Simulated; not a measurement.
# AcSb (rocksalt): from the first guess to the electronic structure, part 2 of 2

What volume does AcSb (rocksalt) take, and is it a metal or an insulator at this level? The pressure is brought towards zero step by step, and the electronic structure follows. The start comes from a prototype table, not from a measured structure.

DFT r²SCAN, scalar-relativistic, plane waves, PAW (the target; the first runs use scalar-relativistic PBE).

### Step 11. A single point with the electronic structure

File input.yaml:

```yaml
crystal:
  lattice:
    - [0.0, 3.4028412378, 3.4028412378]
    - [3.4028412378, 0.0, 3.4028412378]
    - [3.4028412378, 3.4028412378, 0.0]
  atoms:
    - { symbol: Ac, position: [0.5, 0.5, 0.5] }
    - { symbol: Sb, position: [0.0, 0.0, 0.0] }
basis:
  ecutwfc: 600
  ecutrho_ratio: 5
kpoints:
  mp_grid: { grid: [10, 10, 10] }
  band_path:
    path:
      - [[0.0, 0.0, 0.0], [0.5, 0.0, 0.5], [0.625, 0.25, 0.625]]
      - [[0.375, 0.375, 0.75], [0.0, 0.0, 0.0], [0.5, 0.5, 0.5], [0.5, 0.25, 0.75], [0.5, 0.0, 0.5]]
    npoints: 14
hamiltonian:
  xc: r2scan
scf:
  occupations: { method: gaussian, width: 0.05 }
  n_extra_bands: 12
output:
  forces: true
  stress: true
  eigenvalues: true
  populations: true
  hubbard: { sites: [{ species: Ac, l: f }] }
  dos: { projected: true, de: 0.02, nscf_kmesh: { grid: [15, 15, 15] } }
  bader: true
  write_density: true
  write_potential: true
  elf: true
  volumetric_format: npy
```

On the command line:

```
dft run input.yaml --threads 2 --pin off --max-ram 3072MiB --backend cpu --events-out ev --progress --plain --runs-dir out
```

Standard output:

```text
Warning: RAYON_NUM_THREADS=2 ignored (pool sized by the plan → 2); use --threads N
Ac: projections on atomic orbitals take those of the free atom [Xe 4f14] 5d10 5f0 6s2 6p6 6d1 7s2, of charge +0.00 (hamiltonian.pseudopotentials.projection_atoms); the dataset's partial waves leave at most 8.6e-6 of an orbital's norm unspanned inside its sphere
scf.n_extra_bands = 12 over 18 filled bands (N_el = 36.0): the run solves 30 bands
Engine: dft, aarch64-unknown-linux-gnu
Pseudopotentials: kind: paw
Pseudopotential: Ac, paw, valence charge 21, recommended cutoff 590 eV (normal), Ac.paw
Pseudopotential: Sb, paw, valence charge 15, recommended cutoff 500 eV (meta_gga), Sb.paw
Functional definition: r2SCAN
  parameter k0 = 0.174
  parameter k1 = 0.065
  parameter a1 = 4.9479
  exchange = r2scan_x(k0 = k0, k1 = k1, a1 = a1)
  correlation = r2scan_c
Crystal: 2 atoms, lattice volume = 78.805 Å³
Basis set: ecut = 600 eV, 2685 PW (Γ), exchange–correlation on 180×180×180 points (64 copies of the dense FFT grid, shifted against one another)
Bands: 30, of which v1, the nominal top of the filled ones, is band 18 counted from 1 (17 counted from 0)
Symmetry: 48 space group operations
Space group: Fm-3m (ITA 225), of the structure as read, at distance tolerance 4.3e-5 Å
k-points: 47 of 1000
Non-local potential: Ac, projectors of the file, l = 0: 3, l = 1: 3, l = 2: 3, l = 3: 3
Non-local potential: Sb, projectors of the file, l = 0: 2, l = 1: 2, l = 2: 2, l = 3: 2
PAW form: soft (Blöchl's): semilocal exchange-correlation on the pseudo side does not see the compensation charge
PAW frozen core: Ac, regenerated for the run's functional (the file was generated under x = pbe(κ = 0.804, μ = 0.2195149727645171), c = pbe(β = 0.06672455060314922))
PAW frozen core: Sb, regenerated for the run's functional (the file was generated under x = pbe(κ = 0.804, μ = 0.2195149727645171), c = pbe(β = 0.06672455060314922))
PAW one-centre angular grid: Ac, 590 points (default); XC on 224 Gauss nodes
PAW one-centre angular grid: Sb, 590 points (default); XC on 160 Gauss nodes
Initial density: superposition of atomic densities (chi_scale 0.1, normalization cell, long waves kept (reshape's long-wave potential 0.00 eV rms))
Initial wavefunctions: pseudopotential atomic-orbital guess
Functional: x = r2scan, c = r2scan; τ floored in thin density (d = 2e-4 eV/Å³)
SCF iter   1: F=—  HF=-22545.003322 eV  |F-HF|=—  |Δ(HF+E_count)|=         —  Δρ=3.32e-2  dr2=1.23e0  dr2_τ=5.25e-3  ethr=3.10e-3  ⟨swp⟩=8.6  Hψ=8819  notcnv=0  defer=18
preconditioner: auto → none  [insulator: Δε(μ)=0.125 eV  Ē_g=7.477 eV  σ=0.050 eV  W_gap=0.50  n_scr=14 (ndim 8)  ℏωp=11.8 eV  f_vac=0.000  D(μ)=0.27/eV (n_scr^D=0)  ε∞_Penn≈3.5]
SCF iter   2: F=—  HF=-22544.846477 eV  |F-HF|=—  |Δ(HF+E_count)|=   1.57e-1  Δρ=1.36e-2  dr2=2.16e-1  dr2_τ=3.66e-3  ethr=3.10e-3  ⟨swp⟩=3.0  Hψ=2824  notcnv=0  defer=314
SCF iter   3: F=—  HF=-22544.848289 eV  |F-HF|=—  |Δ(HF+E_count)|=   1.81e-3  Δρ=7.20e-3  dr2=3.45e-2  dr2_τ=1.07e-3  ethr=6.01e-4  ⟨swp⟩=3.0  Hψ=1704  notcnv=0  defer=314
SCF iter   4: F=—  HF=-22544.872084 eV  |F-HF|=—  |Δ(HF+E_count)|=   2.38e-2  Δρ=9.70e-4  dr2=3.95e-4  dr2_τ=2.07e-5  ethr=9.60e-5  ⟨swp⟩=3.0  Hψ=2316  notcnv=0  defer=314
SCF iter   5: F=—  HF=-22544.872339 eV  |F-HF|=—  |Δ(HF+E_count)|=   2.55e-4  Δρ=1.70e-4  dr2=2.64e-5  dr2_τ=1.07e-6  ethr=1.10e-6  ⟨swp⟩=2.0  Hψ=1827  notcnv=0  defer=314
SCF iter   6: F=—  HF=-22544.872405 eV  |F-HF|=—  |Δ(HF+E_count)|=   6.56e-5  Δρ=3.77e-5  dr2=7.74e-7  dr2_τ=3.89e-8  ethr=7.34e-8  ⟨swp⟩=2.0  Hψ=2029  notcnv=0  defer=314
SCF iter   7: F=-22544.872405 eV  HF=-22544.872405 eV  |F-HF|=3.61e-8  |Δ(HF+E_count)|=   2.44e-7  Δρ=8.00e-6  dr2=7.55e-8  dr2_τ=4.11e-9  ethr=2.78e-10  ⟨swp⟩=18.7  Hψ=13421  notcnv=0
SCF 1 converged in 7 iterations: F = -22544.872405 eV  dr2 = 7.55e-8
  Residual-converged pass: ⟨swp⟩=1.0  Hψ=1598  notcnv=0  max |occ|·‖R‖ = 7.0e-9 eV (tolerance 1.0e-8 eV)  dr2=7.55e-8  dr2_τ=4.11e-9  dr2_onsite=5.14e-9  max |Δocc| = 3.0e-10
NSCF: frozen V_eff on 86 k-points
NSCF: frozen V_eff on 120 k-points
SCF converged after 7 iterations
Free energy (F): -22544.872405 eV
Harris-Foulkes:  -22544.872405 eV  (|F-HF|=3.61e-8)
Internal energy: -22544.872343 eV  (E = F + TS)
E sigma→0 (E₀):  -22544.872374 eV
Entropy (-TS):   -0.000062 eV (-0.031 meV/atom)
Fermi energy:    10.248137 eV
--- Per-component energies (eV) ---
  E_band       = -867.522158
  E_kinetic    = 601.399786
  E_local      = -5168.736789  (includes V_loc(G=0)·N_el)
  E_nonlocal   = 991.669917
  E_hartree    = 1994.744591
  E_xc         = -731.450619
  E_vxc        = -352.202307  (∫ρ·V_xc dr)
  E_paw        = -16276.681980  (= ΣΔE_a)
  E_vpaw       = -951.658341  (= ΣTr[D̂ρ^β])
  E_aug_tail   = 0.000610  (compensation charges beyond the density's cutoff)
  E_vtau       = 22.516573  (kinetic-family band-sum trace: ∫τ·v_τ [+ j·A + Jᵃ·Aᵃ] dr)
  E_ewald      = -3956.648891
  E_core_change = 0.831033  (= ΣΔE_core)
  E_smearing   = -0.000062  (= −TS)
  E_closure    = 0.000000  (closes the sum)
  Σ components = -22544.872405   (vs F -22544.872405, Δ=0.00e0)
--- Forces (eV/Å), atoms counted from 1 ---
  atom   1  Ac     0.00000000     0.00000000     0.00000000
  atom   2  Sb    -0.00000000    -0.00000000    -0.00000000
  max |Σ_I F_I| component: 2.84e-28 eV/Å
--- Stress (GPa, compression-positive) ---
       -0.000856       0.000000       0.000000
       -0.000000      -0.000856      -0.000000
        0.000000       0.000000      -0.000856
  P = ⅓ Tr σ = -0.0009 GPa (-0.009 kbar)
--- Band table (eV; the first three rows and the last of 47) ---
  k-point 0: bands = ["-65.8476", "-65.8476", "-65.8476", "-65.8302", "-65.8302", "-26.0343", "-18.0354", "-18.0354", "-18.0095", "-18.0095", "-18.0095", "-5.2561", "-5.2561", "-5.2561", "0.9834", "10.1981", "10.1981", "10.1981", "11.8885", "11.8885", "11.8885", "12.6538", "12.6538", "13.2981", "14.3599", "16.3431", "16.3431", "16.3431", "17.2105", "17.2105"]
  k-point 1: bands = ["-65.8476", "-65.8476", "-65.8476", "-65.8302", "-65.8302", "-26.0335", "-18.0356", "-18.0356", "-18.0095", "-18.0095", "-18.0095", "-5.2955", "-5.2569", "-5.2569", "1.0948", "9.6363", "9.9008", "9.9008", "11.9663", "12.0353", "12.0353", "13.0619", "13.0619", "13.8441", "14.6134", "16.3090", "16.3090", "16.3483", "17.1495", "17.2191"]
  k-point 2: bands = ["-65.8476", "-65.8476", "-65.8476", "-65.8302", "-65.8302", "-26.0312", "-18.0359", "-18.0359", "-18.0094", "-18.0092", "-18.0092", "-5.3947", "-5.2589", "-5.2589", "1.3961", "8.6481", "9.3656", "9.3656", "12.0636", "12.4022", "12.4022", "13.9654", "13.9654", "14.9782", "15.2190", "16.1765", "16.1765", "16.3619", "16.8722", "17.2691"]
  k-point 46: bands = ["-65.8476", "-65.8475", "-65.8475", "-65.8302", "-65.8302", "-26.0235", "-18.0357", "-18.0330", "-18.0093", "-18.0085", "-18.0076", "-5.4621", "-5.4144", "-5.3795", "1.8117", "8.3464", "8.8071", "8.9764", "12.0934", "13.3331", "13.8696", "14.9257", "15.2374", "15.4972", "15.5995", "16.1498", "16.1967", "16.2768", "16.4788", "16.5784"]
--- Löwdin populations: 2 sites ---
  site symbol       q [e]
     0     Ac     20.7406
     1     Sb     15.2341
  spilling = 0.000703 (of n_electrons = 36.000000)
--- Bader charges: 2 sites ---
  site symbol  charge [e]  shift [e]
     0     Ac      1.7954     0.0000
     1     Sb     -1.7954     0.0000
  estimated error of the sums over rays = 4.0e-4 e
--- Occupation matrices: 1 shell (Löwdin-built; ε = 2.00e-2, provisional) ---
  Ac0 f_5F: site group Oh (m-3m)
  Ac0 f_5F -      Tr n = 0.1903  λ = 0.007 0.022 0.022 0.022 0.039 0.039 0.039  [7× z3 0.14 (T1u 0.43) T1u(0.43)]
  Tr n, λ and their labels are of the run-group-symmetrised matrices; stabiliser: 96 of 96 elements of G0×{1,Θ} (closed), max defect 1.8e-16 at τ = 4.2e-3
```

It took 55 s on 2 threads of Arm Neoverse N1, shared host; peak memory 0.98 GiB.

Read off: volume 39.403 Å³/atom, pressure 0.00 GPa, gap on the mesh 0.10 eV.

Band energies at the corners of the path (eV from the valence-band top), the three nearest on each side:

| point | filled | empty |
| --- | --- | --- |
| Γ | 0.00 0.00 0.00 | 1.69 1.69 1.69 |
| X | -1.44 -0.44 -0.44 | 0.10 3.53 3.64 |
| U | -1.95 -1.42 -1.10 | 1.36 4.02 4.15 |
| K | -1.95 -1.42 -1.10 | 1.36 4.02 4.15 |
| L | -3.37 -1.70 -1.70 | 3.08 4.04 4.04 |
| W | -1.97 -1.33 -1.33 | 2.51 2.51 3.68 |

Highest filled and lowest empty level along the path:

| distance (1/Å) | highest filled (eV) | lowest empty (eV) |
| --- | --- | --- |
| 0.00 | 0.00 | 1.69 |
| 0.20 | -0.19 | 1.40 |
| 0.40 | -0.42 | 0.86 |
| 0.59 | -0.48 | 0.41 |
| 0.79 | -0.45 | 0.15 |
| 0.95 | -0.44 | 0.12 |
| 1.02 | -0.52 | 0.32 |
| 1.09 | -0.66 | 0.58 |
| 1.16 | -0.85 | 0.89 |
| 1.23 | -1.04 | 1.24 |
| 1.32 | -1.28 | 1.79 |
| 1.53 | -1.24 | 2.99 |
| 1.74 | -0.90 | 2.35 |
| 1.95 | -0.42 | 1.91 |
| 2.16 | -0.03 | 1.70 |
| 2.34 | -0.16 | 1.74 |
| 2.51 | -0.72 | 1.84 |
| 2.69 | -1.24 | 2.07 |
| 2.86 | -1.58 | 2.58 |
| 3.03 | -1.70 | 3.08 |
| 3.17 | -1.65 | 2.93 |
| 3.31 | -1.52 | 2.70 |
| 3.45 | -1.38 | 2.56 |
| 3.59 | -1.32 | 2.49 |
| 3.71 | -1.29 | 2.29 |
| 3.81 | -1.16 | 1.64 |
| 3.91 | -0.97 | 1.04 |
| 4.01 | -0.72 | 0.52 |
| 4.11 | -0.46 | 0.14 |

The density of states, summed over windows 1 eV wide (valence-band top at zero):

| from | to | total | Ac 6d | Sb 5p | Ac 5f | Ac 7s |
| --- | --- | --- | --- | --- | --- | --- |
| -7 | -6 | 0.00 | 0.00 | 0.00 | 0.00 | 0.00 |
| -6 | -5 | 0.00 | 0.00 | 0.00 | 0.00 | 0.00 |
| -5 | -4 | 0.00 | 0.00 | 0.00 | 0.00 | 0.00 |
| -4 | -3 | 0.14 | 0.04 | 0.07 | 0.00 | 0.02 |
| -3 | -2 | 1.45 | 0.31 | 0.80 | 0.06 | 0.22 |
| -2 | -1 | 3.34 | 1.00 | 2.07 | 0.11 | 0.03 |
| -1 | 0 | 1.08 | 0.24 | 0.70 | 0.11 | 0.00 |
| 0 | 1 | 0.25 | 0.19 | 0.03 | 0.02 | 0.00 |
| 1 | 2 | 0.97 | 0.71 | 0.08 | 0.13 | 0.02 |
| 2 | 3 | 1.64 | 1.11 | 0.08 | 0.29 | 0.05 |
| 3 | 4 | 3.02 | 1.84 | 0.12 | 0.60 | 0.23 |

Below -7 eV the file holds 2.0 more states, down to its end at -10 eV.


Axes a, b and c in the maps are those of this run's conventional cell (a, b, c = 6.806, 6.806, 6.806 Å).

Density in a lattice plane of the grid's cell (edges 6.81 and 6.81 Å, at 0.000 of the third edge), which holds Ac and Sb.

Ten even steps from ' ' (-0.14 e/Å³) to '@' (24.34 e/Å³):
```
==--                  --++--..                --
..                    ......                    
                                                
                                                
                                                
                                                
                                                
....                    ..                    ..
++--                  --==--                ..--
@@++::              ..++@@++..              ::++
++--..                --==--                  --
....                    ..                    ..
                                                
                                                
                                                
                                                
                                                
..                    ......                    
==--                ..--++--                  --
@@++..              ::++@@++::              ..++
```
Columns run along the first of these edges and rows up along the second, over one cell in 24 and 20 even steps from the bottom left corner. Atoms in the plane (fractional): Ac at (0.00, 0.50), Ac at (0.50, 0.00), Sb at (0.00, 0.00), Sb at (0.50, 0.50).

ELF in the same plane.

Ten even steps from ' ' (0.00) to '@' (0.70):
```
    ::++##%%==--%%@@##::  ::##@@%%--==%%##++::  
::--==**@@%%--::++@@@@%%##%%@@@@++::--%%@@**==--
****##@@@@##--....++%%@@@@@@%%++....--##@@@@##**
%%@@@@%%##++::..  ..::======::..  ..::++##%%@@@@
======--::::..::::--==========--::::..::::--====
====::..  ..::++##%%@@@@%%@@@@%%##++::..  ..::==
@@@@%%++....--##@@@@##******##@@@@##--....++%%@@
##%%@@@@++::--%%@@**==--::--==**@@%%--::++@@@@%%
  ::##@@%%--==%%##++::      ::++##%%==--%%@@##::
    ++@@%%====%%##==..      ..==##%%====%%@@++  
  ::##@@%%--==%%##++::      ::++##%%==--%%@@##::
##%%@@@@++::--%%@@**==--::--==**@@%%--::++@@@@%%
@@@@%%++....--##@@@@##******##@@@@##--....++%%@@
====::..  ..::++##%%@@@@%%@@@@%%##++::..  ..::==
======--::::..::::--==========--::::..::::--====
%%@@@@%%##++::..  ..::======::..  ..::++##%%@@@@
****##@@@@##--....++%%@@@@@@%%++....--##@@@@##**
::--==**@@%%--::++@@@@%%##%%@@@@++::--%%@@**==--
    ::++##%%==--%%@@##::  ::##@@%%--==%%##++::  
    ..==##%%====%%@@++      ++@@%%====%%##==..  
```
Columns run along the first of these edges and rows up along the second, over one cell in 24 and 20 even steps from the bottom left corner. Atoms in the plane (fractional): Ac at (0.00, 0.50), Ac at (0.50, 0.00), Sb at (0.00, 0.00), Sb at (0.50, 0.50).

Both are smooth fields of the valence electrons: close to the nuclei they are not physical.

Outside the cores ELF peaks at 0.71 beside Sb, off the lines to its neighbours, 1.5 Å from Sb.

### Step 12. Summary of results

What follows sums up all 2 parts. Changes of volume or cell count from the first structure of part 1.

| quantity | value |
| --- | --- |
| space group | Fm-3m (No. 225) |
| conventional cell | a = 6.806 Å, b = 6.806 Å, c = 6.806 Å, α = 90.00°, β = 90.00°, γ = 90.00° |
| volume | 39.403 Å³/atom |
| pressure | 0.00 GPa |
| gap | 0.10 eV on the path, indirect |
| Bader charges | Ac +1.80; Sb -1.80 e |
| highest ELF outside the cores | 0.71, about 1.5 Å from Sb |

**Reading.** Over the 8 runs shown the cell moved from 46.84 to 39.40 Å³/atom, a change of -15.9 %, where the pressure is zero within 0.01 GPa. The gap on the path is indirect, 0.10 eV, with the valence top at Γ and the conduction bottom at X; the top 1 eV of the valence band is led by Sb 5p (65 % of the projected weight, then Ac 6d with 22 %), the lowest 1 eV of the conduction band by Ac 6d (80 % of the projected weight). It is the Kohn-Sham gap of a semilocal functional; such gaps usually fall short of measured ones. Bader charges of up to 1.8 e point to polar bonding. The Bader partition leaves Ac most positive, at +1.80 e. Spin–orbit coupling is left out, though the cell holds Ac; in elements this heavy it can shift levels and gaps by tenths of an eV.
